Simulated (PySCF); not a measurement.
# C3HBrO: NMR shieldings, spin-spin couplings, relativistic core levels, part 2 of 2

PySCF 2.14.0. Atoms count from 0.

## 6. NMR shieldings: PBE0/pcJ-1 Br:dyall-v2z, spin-free

Job settings and geometry (Å):

```
{"job": {"kind": "hnmr", "xc": "PBE0", "basis": {"default": "pcJ-1", "Br": "dyall-v2z"}, "rel": "sf"}, "charge": 0, "multiplicity": 1}
O     -0.803530     1.754510     0.891607
C     -0.344068     0.754429     0.433826
C      0.285645    -0.532192     0.578042
C      0.019372    -0.101427    -0.665908
Br     0.163777    -0.570504    -2.444116
H      0.703319    -1.335615     1.188251
```

Level: PBE0/pcJ-1 Br:dyall-v2z GIAO NMR shielding, spin-free X2C, Gaussian nuclei, gas phase.

Log:

```text
spin-free SCF
coarse grid: 30528 points
cycle   1  E = -2795.8230351584  dE =  9.912e-01  |g| = 8.119e-01  |ddm| = 2.545e+00
cycle   2  E = -2795.1132445583  dE =  7.098e-01  |g| = 2.013e+00  |ddm| = 3.019e+00
cycle   3  E = -2795.9452881063  dE = -8.320e-01  |g| = 9.839e-02  |ddm| = 2.433e+00
cycle   4  E = -2795.9462527453  dE = -9.646e-04  |g| = 8.542e-02  |ddm| = 2.044e-01
cycle   5  E = -2795.9478764646  dE = -1.624e-03  |g| = 2.977e-02  |ddm| = 1.034e-01
cycle   6  E = -2795.9480644646  dE = -1.880e-04  |g| = 5.161e-03  |ddm| = 2.333e-02
cycle   7  E = -2795.9480678517  dE = -3.387e-06  |g| = 1.850e-03  |ddm| = 4.671e-03
final grid: 63280 points
cycle   8  E = -2795.9482277103  dE =  7.870e-07  |g| = 2.859e-03  |ddm| = 4.828e-03
cycle   9  E = -2795.9482239263  dE =  3.784e-06  |g| = 5.155e-03  |ddm| = 6.814e-03
cycle  10  E = -2795.9482291177  dE = -5.191e-06  |g| = 6.323e-04  |ddm| = 4.824e-03
cycle  11  E = -2795.9482291675  dE = -4.973e-08  |g| = 1.463e-04  |ddm| = 4.985e-04
cycle  12  E = -2795.9482291702  dE = -2.762e-09  |g| = 8.618e-05  |ddm| = 1.817e-04
converged SCF energy = -2795.9482291702
check of the scalar solution
cycle   1  E = -2795.9482291702  dE = -2.796e+03  |FDS-SDF| = 8.618e-05
cycle   2  E = -2795.9482291679  dE =  2.290e-09  |FDS-SDF| = 1.338e-04
cycle   3  E = -2795.9482291718  dE = -3.864e-09  |FDS-SDF| = 9.366e-06
converged, E = -2795.9482291718

Field gradients (au) and densities at the nuclei (bohr^-3)
atom        Vxx        Vyy        Vzz        centre      nuclear mean
  0 O      0.5899     0.7793    -1.3692        311.328        311.318
  1 C     -0.1461    -0.2096     0.3558        125.913        125.911
  2 C     -0.0678    -0.2937     0.3615        125.980        125.978
  3 C      0.2493     0.2956    -0.5450        126.011        126.009
  4 Br    -3.4693    -4.9607     8.4299      40814.332      40754.578
  5 H     -0.1464    -0.1521     0.2985          0.451          0.451
without picture change
  4 Br                           8.7183                     66242.019

Core orbital energies (eV)
atom   shell        mean    spread
  4 Br 1s       -13365.999   0.000
  4 Br 2s        -1755.177   0.000
  4 Br 3s         -248.164   0.000
  4 Br 4s          -23.410   0.000
  4 Br 2p        -1546.935   0.115
  4 Br 3p         -181.783   0.400
  4 Br 3d          -71.872   0.427

Shielding tensors (ppm)
atom      isotropic    diamagn.    paramagn.     s11        s22        s33       span
  0 O        11.13      398.73     -387.61    -205.91    -166.64     405.93     611.84
  1 C        35.49      246.62     -211.13     -88.79      81.77     113.48     202.27
  2 C        16.08      257.14     -241.06     -84.78     -41.95     174.97     259.75
  3 C        15.40      250.64     -235.24     -65.95     -39.09     151.26     217.21
  4 Br     1892.76     3136.98    -1244.22     959.99    2028.01    2690.26    1730.27
  5 H        22.44       29.14       -6.70      20.88      22.47      23.96       3.09
```

Run time: 13 s. Hardware: 1 thread of AMD EPYC 9R45, shared host; peak memory 1.1 GiB.

## 7. NMR shieldings: PBE0/pcJ-1 Br:dyall-v2z, non-relativistic

Job settings and geometry (Å):

```
{"job": {"kind": "hnmr", "xc": "PBE0", "basis": {"default": "pcJ-1", "Br": "dyall-v2z"}, "rel": "nr"}, "charge": 0, "multiplicity": 1}
O     -0.803530     1.754510     0.891607
C     -0.344068     0.754429     0.433826
C      0.285645    -0.532192     0.578042
C      0.019372    -0.101427    -0.665908
Br     0.163777    -0.570504    -2.444116
H      0.703319    -1.335615     1.188251
```

Method: PBE0/pcJ-1 Br:dyall-v2z GIAO NMR shielding, non-relativistic, Gaussian nuclei, gas phase.

Log:

```text
non-relativistic SCF
coarse grid: 30528 points
cycle   1  E = -2763.5519327082  dE = -2.032e+01  |g| = 2.349e+00  |ddm| = 2.625e+00
cycle   2  E = -2762.7638548522  dE =  7.881e-01  |g| = 2.285e+00  |ddm| = 3.228e+00
cycle   3  E = -2763.3370394441  dE = -5.732e-01  |g| = 1.392e+00  |ddm| = 3.548e+00
cycle   4  E = -2763.6988501142  dE = -3.618e-01  |g| = 2.125e-01  |ddm| = 1.129e+00
cycle   5  E = -2763.7007918227  dE = -1.942e-03  |g| = 1.358e-01  |ddm| = 2.364e-01
cycle   6  E = -2763.7037862776  dE = -2.994e-03  |g| = 2.440e-02  |ddm| = 1.300e-01
cycle   7  E = -2763.7039233198  dE = -1.370e-04  |g| = 9.416e-03  |ddm| = 2.812e-02
cycle   8  E = -2763.7039399755  dE = -1.666e-05  |g| = 2.823e-03  |ddm| = 1.039e-02
cycle   9  E = -2763.7039420203  dE = -2.045e-06  |g| = 6.644e-04  |ddm| = 4.114e-03
final grid: 63280 points
cycle  10  E = -2763.7039516379  dE =  1.474e-07  |g| = 1.048e-03  |ddm| = 1.949e-03
cycle  11  E = -2763.7039510775  dE =  5.604e-07  |g| = 1.841e-03  |ddm| = 3.274e-03
cycle  12  E = -2763.7039519290  dE = -8.515e-07  |g| = 1.604e-04  |ddm| = 1.934e-03
cycle  13  E = -2763.7039519349  dE = -5.934e-09  |g| = 3.055e-05  |ddm| = 1.769e-04
converged SCF energy = -2763.7039519349
check of the scalar solution
cycle   1  E = -2763.7039519349  dE = -2.764e+03  |FDS-SDF| = 3.055e-05
cycle   2  E = -2763.7039519349  dE =  8.322e-11  |FDS-SDF| = 3.763e-05
converged, E = -2763.7039519349

Field gradients (au) and densities at the nuclei (bohr^-3)
atom        Vxx        Vyy        Vzz        centre      nuclear mean
  0 O      0.5943     0.7761    -1.3705        308.747        308.734
  1 C     -0.1452    -0.2107     0.3559        125.339        125.336
  2 C     -0.0680    -0.2963     0.3643        125.406        125.404
  3 C      0.2497     0.2945    -0.5442        125.432        125.429
  4 Br    -3.2413    -4.6527     7.8940      29275.855      29252.027
  5 H     -0.1464    -0.1522     0.2986          0.451          0.451

Core orbital energies (eV)
atom   shell        mean    spread
  4 Br 1s       -13149.482   0.000
  4 Br 2s        -1704.974   0.000
  4 Br 3s         -239.797   0.000
  4 Br 4s          -22.758   0.000
  4 Br 2p        -1535.432   0.115
  4 Br 3p         -180.028   0.396
  4 Br 3d          -73.550   0.417

Shielding tensors (ppm)
atom      isotropic    diamagn.    paramagn.     s11        s22        s33       span
  0 O        11.31      398.62     -387.31    -207.94    -166.48     408.35     616.29
  1 C        35.70      246.50     -210.80     -88.47      81.46     114.12     202.59
  2 C        15.89      257.03     -241.14     -84.90     -43.71     176.27     261.17
  3 C        16.75      250.32     -233.58     -64.54     -39.10     153.89     218.43
  4 Br     1919.64     3123.03    -1203.39    1045.55    2052.65    2660.72    1615.17
  5 H        22.42       29.12       -6.70      20.81      22.49      23.95       3.15
```

Wall time 12 s (1 thread of AMD EPYC 9R45, shared host); peak memory 1 GiB.

## 8. Spin-spin couplings: PBE0/pcJ-1 Br:dyall-v2z, non-relativistic

Job settings and geometry (Å):

```
{"job": {"kind": "hj", "xc": "PBE0", "basis": {"default": "pcJ-1", "Br": "dyall-v2z"}, "rel": "nr", "atoms": [4]}, "charge": 0, "multiplicity": 1}
O     -0.803530     1.754510     0.891607
C     -0.344068     0.754429     0.433826
C      0.285645    -0.532192     0.578042
C      0.019372    -0.101427    -0.665908
Br     0.163777    -0.570504    -2.444116
H      0.703319    -1.335615     1.188251
```

With the program's defaults for keys left out, this is: PBE0/pcJ-1 Br:dyall-v2z indirect spin-spin coupling, non-relativistic, Gaussian nuclei, gas phase.

Log:

```text
non-relativistic SCF
coarse grid: 30528 points
cycle   1  E = -2763.5519327082  dE = -2.032e+01  |g| = 2.349e+00  |ddm| = 2.625e+00
cycle   2  E = -2762.7638548522  dE =  7.881e-01  |g| = 2.285e+00  |ddm| = 3.228e+00
cycle   3  E = -2763.3370394441  dE = -5.732e-01  |g| = 1.392e+00  |ddm| = 3.548e+00
cycle   4  E = -2763.6988501142  dE = -3.618e-01  |g| = 2.125e-01  |ddm| = 1.129e+00
cycle   5  E = -2763.7007918227  dE = -1.942e-03  |g| = 1.358e-01  |ddm| = 2.364e-01
cycle   6  E = -2763.7037862776  dE = -2.994e-03  |g| = 2.440e-02  |ddm| = 1.300e-01
cycle   7  E = -2763.7039233198  dE = -1.370e-04  |g| = 9.416e-03  |ddm| = 2.812e-02
cycle   8  E = -2763.7039399755  dE = -1.666e-05  |g| = 2.823e-03  |ddm| = 1.039e-02
cycle   9  E = -2763.7039420203  dE = -2.045e-06  |g| = 6.644e-04  |ddm| = 4.114e-03
final grid: 63280 points
cycle  10  E = -2763.7039516379  dE =  1.474e-07  |g| = 1.048e-03  |ddm| = 1.949e-03
cycle  11  E = -2763.7039510775  dE =  5.604e-07  |g| = 1.841e-03  |ddm| = 3.274e-03
cycle  12  E = -2763.7039519290  dE = -8.515e-07  |g| = 1.604e-04  |ddm| = 1.934e-03
cycle  13  E = -2763.7039519349  dE = -5.934e-09  |g| = 3.055e-05  |ddm| = 1.769e-04
converged SCF energy = -2763.7039519349
two-component SCF
cycle   1  E = -2763.7039519349  dE = -2.764e+03  |FDS-SDF| = 3.055e-05
cycle   2  E = -2763.7039519349  dE =  7.412e-11  |FDS-SDF| = 3.763e-05
converged, E = -2763.7039519349

Indirect spin-spin couplings
  i        j     bonds      J/Hz   K/1e19 T2/J   anisotropy/Hz
  4  79Br   0  17O    3        2.24       -5.48        39.5
  4  79Br   1  13C    2      -14.91      -19.63       -31.8
  4  79Br   2  13C    2      -28.71      -37.80        63.0
  4  79Br   3  13C    1     -367.57     -483.95       183.9
  4  79Br   5   1H    3        2.29        0.76        29.5
```

It took 21 s on 1 thread of AMD EPYC 9R45, shared host; peak memory 0.8 GiB.

## 9. Shieldings side by side

```csv
run,Br4,C3,O0,C1,C2,H5,time
"step 3, PBE0/pcJ-1 Br:dyall-v2z, spin–orbit",2219.0,39.1,13.9,37.9,17.9,22.2,36 s
"step 6, PBE0/pcJ-1 Br:dyall-v2z, spin-free",1892.8,15.4,11.1,35.5,16.1,22.4,13 s
"step 7, PBE0/pcJ-1 Br:dyall-v2z, non-relativistic",1919.6,16.7,11.3,35.7,15.9,22.4,12 s
```

## 10. What came out

The summary covers parts 1 to 2.

```
                                                                     quantity                                                        value
                                                                  point group                                                           Cs
                                         rotational constants (main isotopes)                                        13.22, 1.52, 1.37 GHz
energy from spin-orbit coupling (step 3, PBE0/pcJ-1 Br:dyall-v2z, spin–orbit)                                                   -0.0781 Eh
                     shieldings (step 3, PBE0/pcJ-1 Br:dyall-v2z, spin–orbit)  O0 13.9, C1 37.9, C2 17.9, C3 39.1, Br4 2219.0, H5 22.2 ppm
energy from spin-orbit coupling (step 4, PBE0/pcJ-1 Br:dyall-v2z, spin–orbit)                                                   -0.0781 Eh
       largest reduced coupling (step 4, PBE0/pcJ-1 Br:dyall-v2z, spin–orbit)                    Br4–C3: J = -392.8 Hz, K = -517·10¹⁹ T²/J
       Br4 3d5/2 binding energy (step 5, PBE0/pcJ-1 Br:dyall-v2z, spin–orbit)                                       76.9 eV, 3d3/2 78.0 eV
energy from spin-orbit coupling (step 5, PBE0/pcJ-1 Br:dyall-v2z, spin–orbit)                                                   -0.0781 Eh
                      shieldings (step 6, PBE0/pcJ-1 Br:dyall-v2z, spin-free)  O0 11.1, C1 35.5, C2 16.1, C3 15.4, Br4 1892.8, H5 22.4 ppm
               shieldings (step 7, PBE0/pcJ-1 Br:dyall-v2z, non-relativistic)  O0 11.3, C1 35.7, C2 15.9, C3 16.7, Br4 1919.6, H5 22.4 ppm
 largest reduced coupling (step 8, PBE0/pcJ-1 Br:dyall-v2z, non-relativistic)                    Br4–C3: J = -367.6 Hz, K = -484·10¹⁹ T²/J
```

What this shows: The start of the PBE0/def2-SVP relaxation was shaken at random by about 0.01 Å, so part of the energy gained, and of the first lengths quoted, undoes that. Relaxing lowered the energy by 0.198 eV in 6 steps; the close pair that moved most is C2–C3, from 1.399 to 1.343 Å. In step 3, Br4 has the widest tensor, 1533 ppm. Br4 moves most between the runs, by 326 ppm; the labels say what changes from run to run.
